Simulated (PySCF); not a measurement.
# C6H6F4: a tour of settings

Which settings matter for C6H6F4 (`CC#C[C@](C)(F)C(F)(F)F`)?

The runs use PySCF 2.14.0, with density-fitted response routines of our own; the level of theory stands in each step. All values are computed, except where a source is named. Atoms count from 0, in the outputs and in this text.

## Step 1: The starting structure

16 atoms, charge 0, multiplicity 1; geometry from: GFN2-xTB.

Bonds of the start (Å): C0–C1 1.44, C1–C2 1.20, C2–C3 1.45, C3–C4 1.52, C3–F5 1.39, C3–C6 1.55, C6–F7 1.33, C6–F8 1.34, C6–F9 1.34, C0–H10 1.09, C0–H11 1.09, C0–H12 1.09, C4–H13 1.09, C4–H14 1.09, C4–H15 1.09.

## Step 2: Nuclear shieldings: PBE0/pcSseg-1

The job: settings as JSON, then the geometry in Å.

```
{"job": {"kind": "nmr", "xc": "PBE0", "basis": "pcSseg-1"}, "charge": 0, "multiplicity": 1}
C      3.038895    -0.688269     0.085851
C      1.659260    -0.333247     0.294331
C      0.511982    -0.019560     0.445832
C     -0.883901     0.317702     0.668113
C     -1.307486     1.585771    -0.064434
F     -1.122456     0.482711     2.026803
C     -1.755231    -0.878445     0.220210
F     -1.461623    -2.004937     0.872399
F     -3.061771    -0.651643     0.394810
F     -1.579959    -1.127211    -1.087872
H      3.586525     0.163016    -0.315954
H      3.101531    -1.519659    -0.614875
H      3.484480    -0.986142     1.033720
H     -0.697608     2.414793     0.285373
H     -2.353694     1.797086     0.146155
H     -1.166543     1.456977    -1.134390
```

Method: GIAO PBE0/pcSseg-1 NMR shielding, non-relativistic, gas phase.

On the command line:

```console
OMP_NUM_THREADS=1 python probes_run.py task.json out
```

One launch serves the whole session: the jobs run in the order shown.

Output:

```text
coarse grid: 14584 points
cycle   1  E = -630.5807960273  dE =  1.563e+00  |g| = 1.043e+00  |ddm| = 4.044e+00
cycle   2  E = -630.3665716496  dE =  2.142e-01  |g| = 1.602e+00  |ddm| = 1.969e+00
cycle   3  E = -630.7651887502  dE = -3.986e-01  |g| = 1.578e-01  |ddm| = 1.284e+00
cycle   4  E = -630.7680541352  dE = -2.865e-03  |g| = 1.134e-01  |ddm| = 2.127e-01
cycle   5  E = -630.7709538601  dE = -2.900e-03  |g| = 2.756e-02  |ddm| = 9.837e-02
cycle   6  E = -630.7711242245  dE = -1.704e-04  |g| = 5.165e-03  |ddm| = 2.763e-02
cycle   7  E = -630.7711289079  dE = -4.683e-06  |g| = 1.834e-03  |ddm| = 6.521e-03
final grid: 145896 points
cycle   8  E = -630.8597312480  dE = -6.244e-05  |g| = 8.990e-03  |ddm| = 6.187e-02
cycle   9  E = -630.8597194476  dE =  1.180e-05  |g| = 1.268e-02  |ddm| = 2.110e-02
cycle  10  E = -630.8597474439  dE = -2.800e-05  |g| = 1.145e-03  |ddm| = 1.206e-02
cycle  11  E = -630.8597476702  dE = -2.262e-07  |g| = 3.640e-04  |ddm| = 1.171e-03
cycle  12  E = -630.8597476843  dE = -1.409e-08  |g| = 2.402e-04  |ddm| = 4.182e-04
cycle  13  E = -630.8597476978  dE = -1.356e-08  |g| = 4.172e-05  |ddm| = 2.099e-04
cycle  14  E = -630.8597476982  dE = -3.515e-10  |g| = 1.069e-05  |ddm| = 4.491e-05
converged SCF energy = -630.8597476982

GIAO shielding tensors (ppm)
atom      isotropic    diamagn.    paramagn.     s11        s22        s33       span
  0 C      182.467     254.745     -72.278    174.712    175.203    197.486     22.774
  1 C       90.293     267.381    -177.088      7.288     15.961    247.628    240.340
  2 C      107.553     265.328    -157.775     18.709     23.059    280.890    262.181
  3 C       97.161     238.586    -141.425     70.488     87.455    133.539     63.050
  4 C      161.941     248.051     -86.110    143.231    155.258    187.333     44.102
  5 F      352.966     473.595    -120.629    309.892    350.270    398.735     88.842
  6 C       54.146     244.405    -190.259     50.040     52.364     60.035      9.995
  7 F      267.842     473.217    -205.375    189.675    269.221    344.629    154.954
  8 F      272.587     470.046    -197.459    193.959    274.628    349.174    155.216
  9 F      259.010     476.387    -217.378    179.791    256.266    340.972    161.181
 10 H       29.601      29.271       0.330     24.271     27.850     36.682     12.412
 11 H       29.576      30.051      -0.475     24.250     28.079     36.399     12.150
 12 H       29.552      27.689       1.863     24.331     27.729     36.596     12.265
 13 H       29.849      29.475       0.374     26.091     28.102     35.354      9.264
 14 H       29.753      28.775       0.978     25.270     28.473     35.515     10.244
 15 H       30.171      29.666       0.505     26.473     28.690     35.350      8.877
```

Run time: 32 s. Hardware: 1 thread of Arm Neoverse V2, shared host; peak memory 0.83 GiB.

Shifts follow as δ = σ(reference) − σ, with reference shieldings (ppm) from runs at the same level and on the same kind of geometry: 1H TMS 31.72, 13C TMS 186.9, 19F CFCl3 170.9. The references are single molecules in the gas phase, so shifts against H2O, NH3, PH3, H3PO4 or CFCl3 are not on the usual liquid scales and can be off by tens of ppm. Atoms listed in one row are averaged.

```tsv
atoms	environment	σ (ppm)	δ (ppm)	δ scaled to CDCl3
C6	CF3 carbon	54.1	132.8	127.7
C1	alkyne carbon	90.3	96.6	92.4
C3	propargylic fully substituted sp3 carbon bonded to F	97.2	89.8	85.7
C2	alkyne carbon	107.6	79.4	75.6
C4	methyl carbon	161.9	25.0	22.5
C0	propargylic methyl carbon	182.5	4.5	2.4
H10, H11, H12	hydrogen on a propargylic methyl carbon	29.58	2.14	2.12
H13, H14, H15	hydrogen on a methyl carbon	29.92	1.79	1.80
F7, F8, F9	fluorine of a CF3 group	266.5	-95.5	–
F5	fluorine on an sp3 carbon	353.0	-182.0	–
```

The scaled column applies a straight-line fit of computed shieldings to shifts measured in CDCl3; 19F shifts take a fit of their own (root-mean-square error 0.16 ppm for H, 1.9 ppm for C).

The run also stored atomic charges by several schemes (e):

```tsv
atoms	Mulliken	IAO	Hirshfeld	ESP fit
C0	-0.18	-0.44	-0.09	-0.57
C1	-0.27	0.01	-0.02	0.29
C2	0.12	-0.11	-0.09	-0.48
C3	-0.12	0.27	0.09	0.49
C4	-0.19	-0.43	-0.13	-0.59
F5	-0.31	-0.31	-0.11	-0.22
C6	0.85	0.80	0.25	0.36
F7, F8, F9	-0.26	-0.27	-0.09	-0.14
```

Mayer bond orders: C0–C1 1.23, C1–C2 2.57, C2–C3 0.88, C3–C4 1.03, C3–F5 0.89, C3–C6 0.95, C6–F7 1.03, C6–F8 1.00, C6–F9 1.00.

Orbitals, density, ELF and potential are computed afterwards from the orbital file.

Frontier orbitals at PBE0/pcSseg-1, with the share of their density that lies nearest to each atom:

```tsv
orbital	energy (eV)	lies on
HOMO	-8.06	C1, C2 about 38 % each
LUMO	0.24	C1 29 %; C2 22 %; C3 13 %
```

ELF in a plane through or near 8 of the atoms.

Values, 10 rows by 14 columns:
```
0.00 0.00 0.00 0.00 0.00 0.00 0.00 0.00 0.00 0.00 0.00 0.00 0.00 0.00
0.00 0.00 0.00 0.00 0.00 0.00 0.00 0.00 0.00 0.00 0.00 0.00 0.00 0.00
0.00 0.00 0.00 0.00 0.00 0.00 0.00 0.42 0.99 0.36 0.02 0.00 0.00 0.00
0.00 0.00 0.41 0.88 0.03 0.12 0.11 0.20 0.98 0.63 0.96 0.30 0.00 0.00
0.00 0.00 0.42 0.90 0.55 0.66 0.73 0.57 0.93 0.71 0.98 0.31 0.00 0.00
0.00 0.01 0.36 0.49 0.79 0.15 0.34 0.85 0.65 0.10 0.41 0.10 0.00 0.00
0.00 0.00 0.06 0.24 0.07 0.47 0.35 0.03 0.36 0.74 0.52 0.37 0.00 0.00
0.00 0.00 0.00 0.00 0.00 0.01 0.01 0.78 0.58 0.07 0.63 0.13 0.00 0.00
0.00 0.00 0.00 0.00 0.00 0.00 0.00 0.22 0.53 0.11 0.00 0.00 0.00 0.00
0.00 0.00 0.00 0.00 0.00 0.00 0.00 0.00 0.00 0.00 0.00 0.00 0.00 0.00
```
The map spans 12.4 Å across and 9.9 Å up, centred on the molecule. Atoms in the plane (x, y in Å): C0 (-3.1, 0.0), C1 (-1.7, 0.0), C2 (-0.5, 0.1), C6 (1.5, -1.2), F7 (1.0, -2.3), F8 (2.8, -1.3), H13 (1.2, 2.2), H14 (2.7, 1.2).

log10 of the density (e/Å³) in the same plane.

Ten even steps from ' ' (-4.0) to '@' (1.6):
```
                                                        
                                                        
                              ........                  
                          ..::--------::..              
          ......      ....::--==++++==--::::..          
      ..::::--::::::::::::--==++##**++++==--::..        
      ::--======------------==**####****++==--..        
    ..--==++**++++==++++++++++**##%%####**++--::        
    ::--++**##******************####****++==--..        
  ..::--++**########@@##%%########****++====::..        
    ::--++**######################**++++++++==::        
    ::--++**********************####**####**++--        
    ..::--==++++====++++++==++**######%%@@##++--        
      ..::----------------==**######**####**++--        
        ....::::::::::::--++**%%%%##++++++++==::        
                      ..::==++####**==------::          
                        ..--==++++==--::....            
                          ..::----::..                  
                                ..                      
                                                        
```
The map spans 12.4 Å across and 9.9 Å up, centred on the molecule. Atoms in the plane (x, y in Å): C0 (-3.1, 0.0), C1 (-1.7, 0.0), C2 (-0.5, 0.1), C6 (1.5, -1.2), F7 (1.0, -2.3), F8 (2.8, -1.3), H13 (1.2, 2.2), H14 (2.7, 1.2).

On the surface of density 0.002 e/bohr³ the electrostatic potential runs from -0.94 V near F5 to 1.11 V near H10.

## Step 3: Excited states and response: PBE0/def2-SVPD

The job, as its differences from that of step 2:

```diff
@@ -1,2 +1,2 @@
-{"job": {"kind": "nmr", "xc": "PBE0", "basis": "pcSseg-1"}, "charge": 0, "multiplicity": 1}
+{"job": {"kind": "uv", "xc": "PBE0", "basis": "def2-SVPD", "nstates": 6, "ntriplets": 2}, "charge": 0, "multiplicity": 1}
 C      3.038895    -0.688269     0.085851
```

Method: TDDFT PBE0/def2-SVPD, vertical, gas phase, core orbitals frozen in the response.

Output:

```text
coarse grid: 14584 points
cycle   1  E = -630.2118802032  dE =  1.488e+00  |g| = 9.800e-01  |ddm| = 8.945e+00
cycle   2  E = -630.0178043365  dE =  1.941e-01  |g| = 1.490e+00  |ddm| = 3.595e+00
cycle   3  E = -630.3834415623  dE = -3.656e-01  |g| = 1.545e-01  |ddm| = 2.187e+00
cycle   4  E = -630.3865578097  dE = -3.116e-03  |g| = 1.035e-01  |ddm| = 4.179e-01
cycle   5  E = -630.3890047861  dE = -2.447e-03  |g| = 2.663e-02  |ddm| = 1.781e-01
cycle   6  E = -630.3891693036  dE = -1.645e-04  |g| = 5.216e-03  |ddm| = 6.016e-02
cycle   7  E = -630.3891743721  dE = -5.069e-06  |g| = 1.732e-03  |ddm| = 1.629e-02
final grid: 145896 points
cycle   8  E = -630.4790004001  dE = -4.966e-05  |g| = 9.386e-03  |ddm| = 1.444e-01
cycle   9  E = -630.4789858194  dE =  1.458e-05  |g| = 1.333e-02  |ddm| = 3.213e-02
cycle  10  E = -630.4790178108  dE = -3.199e-05  |g| = 1.149e-03  |ddm| = 1.688e-02
cycle  11  E = -630.4790180578  dE = -2.470e-07  |g| = 3.418e-04  |ddm| = 2.065e-03
cycle  12  E = -630.4790180717  dE = -1.389e-08  |g| = 2.312e-04  |ddm| = 8.248e-04
cycle  13  E = -630.4790180845  dE = -1.286e-08  |g| = 3.924e-05  |ddm| = 3.971e-04
cycle  14  E = -630.4790180848  dE = -2.992e-10  |g| = 1.308e-05  |ddm| = 1.020e-04
converged SCF energy = -630.4790180848

Static polarisability (au): isotropic 75.125, principal 60.815 64.745 99.816

Singlet excitations
state   eV       nm        f      main configurations
  1   6.2076    199.7   0.00027   H->L 0.94
  2   6.7231    184.4   0.00644   H-1->L 0.57, H->L+2 0.26, H->L+1 0.10
  3   6.9890    177.4   0.00095   H-1->L+2 0.59, H-1->L+1 0.26, H-1->L+3 0.09
  4   7.3788    168.0   0.01336   H->L+1 0.79, H->L+2 0.17
  5   7.5914    163.3   0.00725   H-1->L+1 0.68, H-1->L+2 0.28
  6   8.2196    150.8   0.09721   H->L+3 0.69, H->L+2 0.23

Triplet excitations (Tamm-Dancoff, eV): 5.2464 5.6485
```

Wall time 58 s (1 thread of Arm Neoverse V2, shared host); peak memory 1.1 GiB.

The orbitals next to the gap, with their largest atomic shares:

```tsv
orbital	eV	atoms
HOMO−3	-10.86	F5 48 %, C4 16 %, C3 13 %
HOMO−2	-10.47	F5 30 %, C3 15 %, C4 12 %
HOMO−1	-8.30	C2 40 %, C1 36 %, C0 8 %
HOMO	-8.09	C2 37 %, C1 36 %, C0 8 %
LUMO	0.09	C1 23 %, C2 20 %, C3 14 %
LUMO+1	0.44	C0 22 %, C1 19 %, H10 10 %
LUMO+2	0.72	C1 22 %, C0 19 %, C2 17 %
```

With each of the 6 states as a Gaussian band of 0.4 eV half-width at 1/e, the curve within the window shown has maxima at 151 nm (ε 4,000) L/(mol cm). Beyond the last state computed it falls off for lack of states. The curve at chosen wavelengths:

nm, ε (L/mol/cm) and a bar:
```
      146       2244 #################
      149       3563 ###########################
      152       3945 ##############################
      155       3226 #########################
      158       2138 ################
      161       1368 ##########
      164       1028 ########
      167        896 #######
      170        781 ######
      173        638 #####
      176        507 ####
      179        419 ###
      182        367 ###
      185        325 ##
      188        275 ##
      191        215 ##
      194        154 #
      197        102 #
      200         64 
      203         38 
      206         22 
      209         13 
      212          8 
      215          4 
      218          3 
      221          1
```

Leading natural transition orbitals of singlet state 6: the hole lies on C1, C2 about 38 % each; the particle on H13, H15 about 16 % each; H12, H14 about 12 % each; H11 10 %.

Leading natural transition orbitals of singlet state 1: the hole lies on C1, C2 about 41 % each; the particle on C1 33 %; C2 24 %; C3 12 %.

Ground-state properties from the same run:

```tsv
property	computed
dipole moment (D)	3.35
polarisability (Å³)	11.13
HOMO–LUMO gap (eV)	8.18
−ε(HOMO) (eV)	8.09
```

## Step 4: Shielding tensors: revPBE/6-31G

The job, as its differences from that of step 3:

```diff
@@ -1,2 +1,2 @@
-{"job": {"kind": "uv", "xc": "PBE0", "basis": "def2-SVPD", "nstates": 6, "ntriplets": 2}, "charge": 0, "multiplicity": 1}
+{"job": {"kind": "nmr", "xc": "revPBE", "basis": "6-31G", "pop": true, "scf": {"conv": 1e-06}}, "charge": 0, "multiplicity": 1}
 C      3.038895    -0.688269     0.085851
```

Level: GIAO revPBE/6-31G NMR shielding, non-relativistic, gas phase.

Output:

```text
final grid: 145896 points
cycle   1  E = -630.9561659282  dE =  1.550e+00  |g| = 1.114e+00  |ddm| = 4.338e+00
cycle   2  E = -630.2813882118  dE =  6.748e-01  |g| = 2.267e+00  |ddm| = 6.521e+00
cycle   3  E = -631.1884685369  dE = -9.071e-01  |g| = 2.803e-01  |ddm| = 4.733e+00
cycle   4  E = -631.2011689635  dE = -1.270e-02  |g| = 1.794e-01  |ddm| = 4.910e-01
cycle   5  E = -631.2087368314  dE = -7.568e-03  |g| = 5.661e-02  |ddm| = 2.157e-01
cycle   6  E = -631.2094603689  dE = -7.235e-04  |g| = 1.426e-02  |ddm| = 9.259e-02
cycle   7  E = -631.2095002474  dE = -3.988e-05  |g| = 3.556e-03  |ddm| = 2.091e-02
cycle   8  E = -631.2095025321  dE = -2.285e-06  |g| = 7.559e-04  |ddm| = 5.781e-03
cycle   9  E = -631.2095026540  dE = -1.219e-07  |g| = 2.424e-04  |ddm| = 1.349e-03
converged SCF energy = -631.2095026540

GIAO shielding tensors (ppm)
atom      isotropic    diamagn.    paramagn.     s11        s22        s33       span
  0 C      191.069     252.413     -61.344    183.142    183.610    206.457     23.315
  1 C      113.440     268.998    -155.559     41.125     48.661    250.533    209.408
  2 C      127.318     278.725    -151.407     51.168     54.680    276.105    224.937
  3 C      107.345     237.303    -129.958     83.550     96.689    141.796     58.246
  4 C      171.832     248.002     -76.170    154.316    164.687    196.495     42.179
  5 F      345.641     462.662    -117.021    304.596    341.315    391.013     86.417
  6 C       62.400     244.887    -182.487     57.015     60.101     70.085     13.071
  7 F      262.686     474.819    -212.133    192.677    263.179    332.201    139.524
  8 F      268.857     470.140    -201.283    196.358    270.895    339.319    142.961
  9 F      254.092     478.997    -224.905    182.068    249.261    330.948    148.881
 10 H       31.107      29.593       1.513     26.141     29.629     37.549     11.408
 11 H       31.057      29.998       1.059     26.071     29.810     37.291     11.220
 12 H       31.033      28.608       2.424     26.125     29.469     37.504     11.379
 13 H       31.353      29.491       1.862     27.882     29.831     36.346      8.464
 14 H       31.120      29.445       1.675     26.660     30.049     36.651      9.990
 15 H       31.393      29.595       1.797     27.833     29.961     36.384      8.551
```

It took 17 s on 1 thread of Arm Neoverse V2, shared host; peak memory 0.56 GiB.

In short: δ C6 134.8, C3 89.8, C1 83.7, C2 69.8, H10 2.01, H13 1.79 ppm (means over like atoms).

## Step 5: Nuclear shieldings: LC-wPBE/def2-SVPD

The job, as its differences from that of step 4:

```diff
@@ -1,2 +1,2 @@
-{"job": {"kind": "nmr", "xc": "revPBE", "basis": "6-31G", "pop": true, "scf": {"conv": 1e-06}}, "charge": 0, "multiplicity": 1}
+{"job": {"kind": "nmr", "xc": "LC-wPBE", "basis": "def2-SVPD", "pop": false, "scf": {"conv": 1e-07}}, "charge": 0, "multiplicity": 1}
 C      3.038895    -0.688269     0.085851
```

Level: GIAO LC-wPBE/def2-SVPD NMR shielding, non-relativistic, gas phase.

Output:

```text
final grid: 145896 points
cycle   1  E = -630.5281895408  dE =  1.905e+00  |g| = 1.117e+00  |ddm| = 9.229e+00
cycle   2  E = -630.5251571672  dE =  3.032e-03  |g| = 1.250e+00  |ddm| = 3.601e+00
cycle   3  E = -630.7689195864  dE = -2.438e-01  |g| = 9.495e-02  |ddm| = 1.891e+00
cycle   4  E = -630.7703452480  dE = -1.426e-03  |g| = 5.171e-02  |ddm| = 3.656e-01
cycle   5  E = -630.7709097958  dE = -5.645e-04  |g| = 1.801e-02  |ddm| = 1.845e-01
cycle   6  E = -630.7709819758  dE = -7.218e-05  |g| = 3.167e-03  |ddm| = 4.789e-02
cycle   7  E = -630.7709850282  dE = -3.052e-06  |g| = 1.104e-03  |ddm| = 1.498e-02
cycle   8  E = -630.7709853624  dE = -3.342e-07  |g| = 4.828e-04  |ddm| = 2.991e-03
cycle   9  E = -630.7709854349  dE = -7.254e-08  |g| = 1.203e-04  |ddm| = 1.065e-03
converged SCF energy = -630.7709854349

GIAO shielding tensors (ppm)
atom      isotropic    diamagn.    paramagn.     s11        s22        s33       span
  0 C      197.237     283.068     -85.831    191.649    192.269    207.792     16.143
  1 C      107.610     288.451    -180.841     30.940     39.811    252.079    221.140
  2 C      126.502     228.189    -101.687     44.845     49.190    285.472    240.627
  3 C      111.433     271.106    -159.673     84.494    100.018    149.788     65.294
  4 C      177.544     256.582     -79.039    161.789    171.719    199.123     37.334
  5 F      371.756     461.402     -89.646    336.311    369.339    409.618     73.308
  6 C       69.387     241.071    -171.683     65.847     66.218     76.098     10.251
  7 F      289.953     468.808    -178.855    215.682    296.942    357.234    141.552
  8 F      293.072     459.331    -166.259    219.197    302.516    357.503    138.305
  9 F      280.961     471.966    -191.005    207.000    283.096    352.786    145.786
 10 H       30.028      31.206      -1.178     24.796     28.263     37.025     12.229
 11 H       30.015      32.912      -2.897     24.797     28.442     36.805     12.008
 12 H       30.015      28.026       1.989     24.954     28.110     36.979     12.025
 13 H       30.062      27.918       2.144     26.179     28.449     35.559      9.379
 14 H       29.992      22.070       7.923     25.397     28.815     35.764     10.367
 15 H       30.265      29.084       1.181     26.649     28.579     35.566      8.916
```

Wall time 59 s (1 thread of Arm Neoverse V2, shared host); peak memory 1.1 GiB.

This run: δ C6 128.5, C1 90.3, C3 86.5, C2 71.4, H10 1.90, H13 1.82 ppm (means over like atoms).

[end of part 1 of 2]
